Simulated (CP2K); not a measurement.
# C3H6ClNSi (SMILES C=C/C(Cl)=N/[SiH3]) at GFN1-xTB

Aim: the energy change on altering one bond length of C3H6ClNSi at GFN1-xTB, from 2 runs. 

Program for the calculation: CP2K 2026.2.

2 further runs of the same task are left out: 2 set aside as unsound or not needed.

## Step 1: The structure to begin with

C3H6ClNSi has 12 atoms, charge 0, and is taken as a singlet. As SMILES, `C=C/C(Cl)=N/[SiH3]`. Geometry: a rough force-field guess. This is one conformer, not always the lowest.

Bond lengths: C1–C2 1.278 Å, C2–C3 1.482 Å, C3–Cl4 1.679 Å, C3–N5 1.331 Å, N5–Si6 1.707 Å, C1–H7 1.083 Å, C1–H8 1.151 Å, C2–H9 1.067 Å, Si6–H10 1.506 Å, Si6–H11 1.465 Å, Si6–H12 1.470 Å. Some angles: C1–C2–C3 123.7°, C2–C3–Cl4 122.4°, C2–C3–N5 115.0°, Cl4–C3–N5 122.4°, C3–N5–Si6 123.9°, C1–C2–H9 120.6°, C3–C2–H9 115.6°, C2–C1–H7 126.8°, C2–C1–H8 119.5°, N5–Si6–H10 110.3°.

## Step 2: Energy and forces at GFN1-xTB

molecule.xyz

```xyz
12

C     -1.428200     2.193800    -0.095600
C     -0.472300     1.437700    -0.481100
C     -0.215000     0.087700     0.074700
Cl    -1.124000    -0.555000     1.331900
N      0.848000    -0.535800    -0.428600
Si     1.375500    -2.078700     0.077900
H     -2.167300     1.970200     0.663600
H     -1.567000     3.225600    -0.585500
H      0.227500     1.775900    -1.212300
H      1.725400    -2.055500     1.542500
H      2.563100    -2.457100    -0.692700
H      0.311300    -3.063900    -0.160700
```

calc.inp

```
&FORCE_EVAL
  METHOD QS
  &DFT
    CHARGE 0
    MULTIPLICITY 1
    &QS
      METHOD XTB
      EPS_DEFAULT 1.0E-10
      &XTB
        GFN_TYPE TBLITE
        &TBLITE
          METHOD GFN1
        &END TBLITE
        CHECK_ATOMIC_CHARGES F
      &END XTB
    &END QS
    &POISSON
      PERIODIC NONE
      POISSON_SOLVER ANALYTIC
    &END POISSON
    &SCF
      SCF_GUESS ATOMIC
      EPS_SCF 1.0E-07
      MAX_SCF 150
      ADDED_MOS 2
      &DIAGONALIZATION
        ALGORITHM STANDARD
      &END DIAGONALIZATION
      &MIXING
        METHOD DIRECT_P_MIXING
        ALPHA 0.4
      &END MIXING
    &END SCF
    &PRINT
      &MOMENTS
        PERIODIC F
        REFERENCE COM
        MAX_MOMENT 1
      &END MOMENTS
      &MO ON
        ENERGIES T
        OCCUPATION_NUMBERS T
        NDIGITS 6
        &EACH
          QS_SCF 0
        &END EACH
        ADD_LAST NUMERIC
      &END MO
      &HIRSHFELD OFF
      &END HIRSHFELD
    &END PRINT
  &END DFT
  &SUBSYS
    &CELL
      ABC [angstrom] 14.7 16.3 12.8
      PERIODIC NONE
    &END CELL
    &TOPOLOGY
      COORD_FILE_NAME molecule.xyz
      COORD_FILE_FORMAT XYZ
      &CENTER_COORDINATES
      &END CENTER_COORDINATES
    &END TOPOLOGY
  &END SUBSYS
  &PRINT
    &FORCES ON
    &END FORCES
  &END PRINT
&END FORCE_EVAL
&GLOBAL
  PROJECT_NAME calc
  RUN_TYPE ENERGY_FORCE
  PRINT_LEVEL MEDIUM
&END GLOBAL
```

Launch:

```bash
OMP_NUM_THREADS=1 cp2k.psmp -i calc.inp > calc.out 2>&1
```

Standard output:

```text
CP2K| version string:                                       CP2K version 2026.2
[...]
 GLOBAL| Method name                                                        CP2K
[...]
 GLOBAL| Run type                                                   ENERGY_FORCE
[...]
                             - Atoms:                                         12
[...]
                             - Spherical basis functions:                     46
[...]
 Number of electrons:                                                         34
[...]
  *** SCF run converged in    15 steps ***
[...]
  Fermi energy:                                                -0.36035831642464
[...]
 TB_DIPOLE| Moment [Debye]         -1.68357506       1.82185513       0.26867372
 TB_DIPOLE| Derivative [a.u.]       0.00000000       0.00000000       0.00000000
[...]
 ENERGY| Total FORCE_EVAL ( QS ) energy [hartree]            -18.853057829397564
 FORCES| Atomic forces [hartree/bohr]
 FORCES|   Atom     x               y               z               |f|
 FORCES|      1 -5.69376463E-02  7.78658664E-02  2.05635958E-03   9.64842854E-02
 FORCES|      2  3.42740766E-02 -5.36622993E-02  2.22658446E-03   6.37127332E-02
 FORCES|      3  6.75645210E-02  1.10342157E-03 -4.93672476E-02   8.36857645E-02
 FORCES|      4 -1.03878673E-02 -4.86904321E-03  1.01721964E-02   1.53326106E-02
 FORCES|      5 -5.19146885E-02  2.45154165E-02  2.61224187E-02   6.30755205E-02
 FORCES|      6  7.70306880E-03 -1.68994947E-02  1.40875771E-02   2.33107275E-02
 FORCES|      7  1.15060134E-03 -3.17808969E-03 -5.47370518E-04   3.42399650E-03
 FORCES|      8  3.03198327E-03 -2.98121368E-02  1.67671392E-02   3.43379292E-02
 FORCES|      9  9.00594422E-03 -1.81139283E-03 -9.41420020E-03   1.31535296E-02
 FORCES|     10 -3.76363781E-03 -1.10345146E-03 -1.66627956E-02   1.71181579E-02
 FORCES|     11 -5.32780771E-03  3.96036157E-03  2.62482532E-03   7.13860678E-03
 FORCES|     12  5.60145232E-03  3.89084202E-03  1.93451320E-03   7.08923558E-03
 FORCES| Sum    -5.55111512E-17 -2.16840434E-18  1.84314369E-16
[...]
```

Run time: 0.94 s. Hardware: 1 thread of Intel Xeon 6975P-C (Granite Rapids), shared host; peak memory 0.19 GiB.

## Step 3: The distorted shape, same level

molecule.xyz

```xyz
12

C     -1.685505     3.543825    -0.651410
C     -0.729605     2.787725    -1.036910
C     -0.215000     0.087700     0.074700
Cl    -1.124000    -0.555000     1.331900
N      0.848000    -0.535800    -0.428600
Si     1.375500    -2.078700     0.077900
H     -2.424605     3.320225     0.107790
H     -1.824305     4.575625    -1.141310
H     -0.029805     3.125925    -1.768110
H      1.725400    -2.055500     1.542500
H      2.563100    -2.457100    -0.692700
H      0.311300    -3.063900    -0.160700
```

Changes to calc.inp since step 2:

```diff
@@ -1,3 +1,9 @@
+&GLOBAL
+  PROJECT calc
+  RUN_TYPE ENERGY_FORCE
+  PRINT_LEVEL MEDIUM
+&END GLOBAL
+
 &FORCE_EVAL
-  METHOD QS
+  METHOD QUICKSTEP
   &DFT
@@ -54,3 +60,3 @@
     &CELL
-      ABC [angstrom] 14.7 16.3 12.8
+      ABC [angstrom] 15 17.6 13.3
       PERIODIC NONE
@@ -69,6 +75 @@
 &END FORCE_EVAL
-&GLOBAL
-  PROJECT_NAME calc
-  RUN_TYPE ENERGY_FORCE
-  PRINT_LEVEL MEDIUM
-&END GLOBAL
```

Launch:

```bash
OMP_NUM_THREADS=1 cp2k.psmp calc.inp > calc.out
```

Standard output:

```text
CP2K| version string:                                       CP2K version 2026.2
[...]
 GLOBAL| Method name                                                        CP2K
[...]
 GLOBAL| Run type                                                   ENERGY_FORCE
[...]
                             - Atoms:                                         12
[...]
                             - Spherical basis functions:                     46
[...]
 Number of electrons:                                                         34
[...]
  *** SCF run converged in    20 steps ***
[...]
  Fermi energy:                                                -0.37260739393819
[...]
 TB_DIPOLE| Moment [Debye]         -1.18596136       0.61458679       0.59577721
 TB_DIPOLE| Derivative [a.u.]       0.00000000       0.00000000       0.00000000
[...]
 ENERGY| Total FORCE_EVAL ( QS ) energy [hartree]            -18.676458808667061
 FORCES| Atomic forces [hartree/bohr]
 FORCES|   Atom     x               y               z               |f|
 FORCES|      1 -2.77168874E-02  3.49454496E-02  2.33485752E-03   4.46638764E-02
 FORCES|      2  1.77479873E-02 -2.35670004E-02  1.06909993E-03   2.95218146E-02
 FORCES|      3  7.55887094E-02 -2.96221556E-02 -4.12835918E-02   9.10794161E-02
 FORCES|      4 -4.34664570E-03  7.30068759E-03 -1.73652032E-03   8.67230482E-03
 FORCES|      5 -8.02867985E-02  5.46354734E-02  3.26517832E-02   1.02455570E-01
 FORCES|      6  9.87080487E-03 -1.80856266E-02  1.30397297E-02   2.43835442E-02
 FORCES|      7 -7.61472526E-05 -3.68805588E-04 -8.72177876E-04   9.50005375E-04
 FORCES|      8  1.79687254E-03 -2.39649138E-02  1.34366957E-02   2.75334457E-02
 FORCES|      9  1.19868141E-02 -1.03730112E-02 -6.08732741E-03   1.69805367E-02
 FORCES|     10 -4.32712330E-03  1.61860857E-04 -1.65889140E-02   1.71447444E-02
 FORCES|     11 -5.01297245E-03  3.96023365E-03  2.35890253E-03   6.81012221E-03
 FORCES|     12  4.77538642E-03  4.97780803E-03  1.67746284E-03   7.09906823E-03
 FORCES| Sum     8.93382590E-17 -2.61075883E-16 -4.11129464E-16
[...]
```

Run time: 0.88 s. Hardware: 1 thread of Intel Xeon 6975P-C (Granite Rapids), shared host; peak memory 0.19 GiB.

## Step 4: Outcome

At GFN1-xTB:

```
                                                         quantity         value
                                        first shape: total energy  -18.85306 Eh
           first shape: dipole moment (from atomic charges alone)        2.50 D
                                         first shape: HOMO energy     -11.26 eV
                                         first shape: LUMO energy      -8.93 eV
                                       first shape: HOMO–LUMO gap       2.33 eV
                            first shape: largest force on an atom    4.961 eV/Å
                                    distorted shape: total energy  -18.67646 Eh
       distorted shape: dipole moment (from atomic charges alone)        1.46 D
                                     distorted shape: HOMO energy     -10.44 eV
                                     distorted shape: LUMO energy      -9.84 eV
                                   distorted shape: HOMO–LUMO gap       0.61 eV
                        distorted shape: largest force on an atom    5.268 eV/Å
energy change with the C2–C3 bond stretched from 1.482 to 2.965 Å      4.806 eV
```

In words: One bond (distorted shape) is far stretched, which a spin-restricted single reference describes badly. With the C2–C3 bond stretched from 1.482 to 2.965 Å the energy rises by 4.81 eV (464 kJ/mol). The first shape isn't relaxed at this level, so the change isn't measured from a minimum. A restricted reference can't describe the breaking bond well at this length. The largest force (first shape) is 4.96 eV/Å: the shape isn't a stationary point for this species at this level. The dipole (first shape) comes from point charges on the atoms alone, without atomic dipoles, so it is partial. The dipole (distorted shape) comes from point charges on the atoms alone, without atomic dipoles, so it is partial.
